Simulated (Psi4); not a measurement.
# B3LYP/6-31G(d) (density fitting, Cartesian functions, sweep point 7) run of CH7B2FSi (SMILES BCB[SiH2]F)

Aim: a single-point energy of CH7B2FSi. 

The results are computed with Psi4 1.11.

5 further runs of the same task are left out: 5 set aside as unsound or not needed.

## (1) The structure to begin with

CH7B2FSi has 12 atoms, charge 0, and is taken as a singlet. As SMILES, `BCB[SiH2]F`. Geometry: relaxed at PBE0-D4/def2-TZVP. This is one conformer, not always the lowest.

Bond lengths: B1–C2 1.549 Å, C2–B3 1.557 Å, B3–Si4 2.008 Å, Si4–F5 1.607 Å, B1–H6 1.197 Å, B1–H7 1.196 Å, C2–H8 1.090 Å, C2–H9 1.107 Å, B3–H10 1.198 Å, Si4–H11 1.491 Å, Si4–H12 1.491 Å. Some angles: B1–C2–B3 108.3°, C2–B3–Si4 119.0°, B3–Si4–F5 114.0°, B1–C2–H8 116.0°, B1–C2–H9 104.7°, B3–C2–H8 115.6°, B3–C2–H9 99.2°, C2–B1–H6 121.1°, C2–B1–H7 119.6°, C2–B3–H10 118.6°.

## (2) A single-point energy at B3LYP/6-31G(d) (density fitting, Cartesian functions, sweep point 7)

calc.in

```
memory 1600 mb

molecule {
  0 1
  B     -0.096800     1.580400     1.453500
  C      0.294300     0.130800     1.074300
  B      0.540500     0.076900    -0.461800
  Si    -0.419900    -1.308700    -1.552200
  F     -0.070700    -1.264600    -3.120400
  H     -1.195800     1.841100     1.848600
  H      0.699900     2.462200     1.316500
  H     -0.342600    -0.657200     1.476800
  H      1.338400     0.021300     1.425400
  H      1.303700     0.861800    -0.948600
  H     -0.080300    -2.673800    -1.059300
  H     -1.893800    -1.125500    -1.418800
  symmetry c1
}

set basis 6-31G*
set scf_type df
set guess sapgau

E, wfn = energy('b3lyp', return_wfn=True)
```

On the command line:

```bash
$ psi4 -i calc.in -o calc.out -n 1
```

calc.out:

```text
[...]
  Running in c1 symmetry.
[...]
  Nuclear repulsion =  188.639089375890194
[...]
  Multiplicity = 1
[...]
  Nalpha       = 23
  Nbeta        = 23
[...]
    Number of basis functions: 93
[...]
   @DF-RKS iter   1:  -479.17891778556373   -4.79179e+02   1.83072e-02 ADIIS/DIIS
[...]
   @DF-RKS iter  11:  -481.37179002568280   -1.51165e-08   2.98714e-07 DIIS
[...]
    Orbital Energies [Eh]
    ---------------------
    Doubly Occupied:
       1A    -66.151586     2A    -24.675506     3A    -10.175064
       4A     -6.775034     5A     -6.767444     6A     -5.300052
       7A     -3.660709     8A     -3.657964     9A     -3.656677
      10A     -1.165182    11A     -0.728214    12A     -0.555822
      13A     -0.494042    14A     -0.483281    15A     -0.451760
      16A     -0.431972    17A     -0.428146    18A     -0.406806
      19A     -0.365520    20A     -0.348461    21A     -0.334911
      22A     -0.330412    23A     -0.281521
[...]
  @DF-RKS Final Energy:  -481.37179002568280
   => Energetics <=
    Nuclear Repulsion Energy =            188.6390893758901939
    One-Electron Energy =               -1037.2421239583838997
    Two-Electron Energy =                 405.6757739760997765
    DFT Exchange-Correlation Energy =     -38.4445294192888625
    Empirical Dispersion Energy =           0.0000000000000000
    VV10 Nonlocal Energy =                  0.0000000000000000
    Total Energy =                       -481.3717900256827988
[...]
 Multipole Moments:
 ------------------------------------------------------------------------------------
     Multipole            Electronic (a.u.)      Nuclear  (a.u.)        Total (a.u.)
 ------------------------------------------------------------------------------------
 L = 1.  Multiply by 2.5417464519 to convert [e a0] to [Debye]
 Dipole X            :          0.4852266           -0.3199512            0.1652755
 Dipole Y            :         -2.0108143            1.9679969           -0.0428175
 Dipole Z            :         -6.9043397            7.6721554            0.7678157
 Magnitude           :                                                    0.7865687
[...]
```

Run time: 6.9 s. Hardware: 1 thread of Intel Xeon 6975P-C (Granite Rapids), shared host; peak memory 0.8 GiB.

## (3) What came out

At B3LYP/6-31G* (density fitting, Cartesian functions, sweep point 7):

| quantity | value |
| --- | --- |
| total energy | -481.37179 Eh |
| dipole moment | 2.00 D |
| HOMO energy | -7.66 eV |
| LUMO energy | -2.24 eV |
| HOMO–LUMO gap | 5.42 eV |
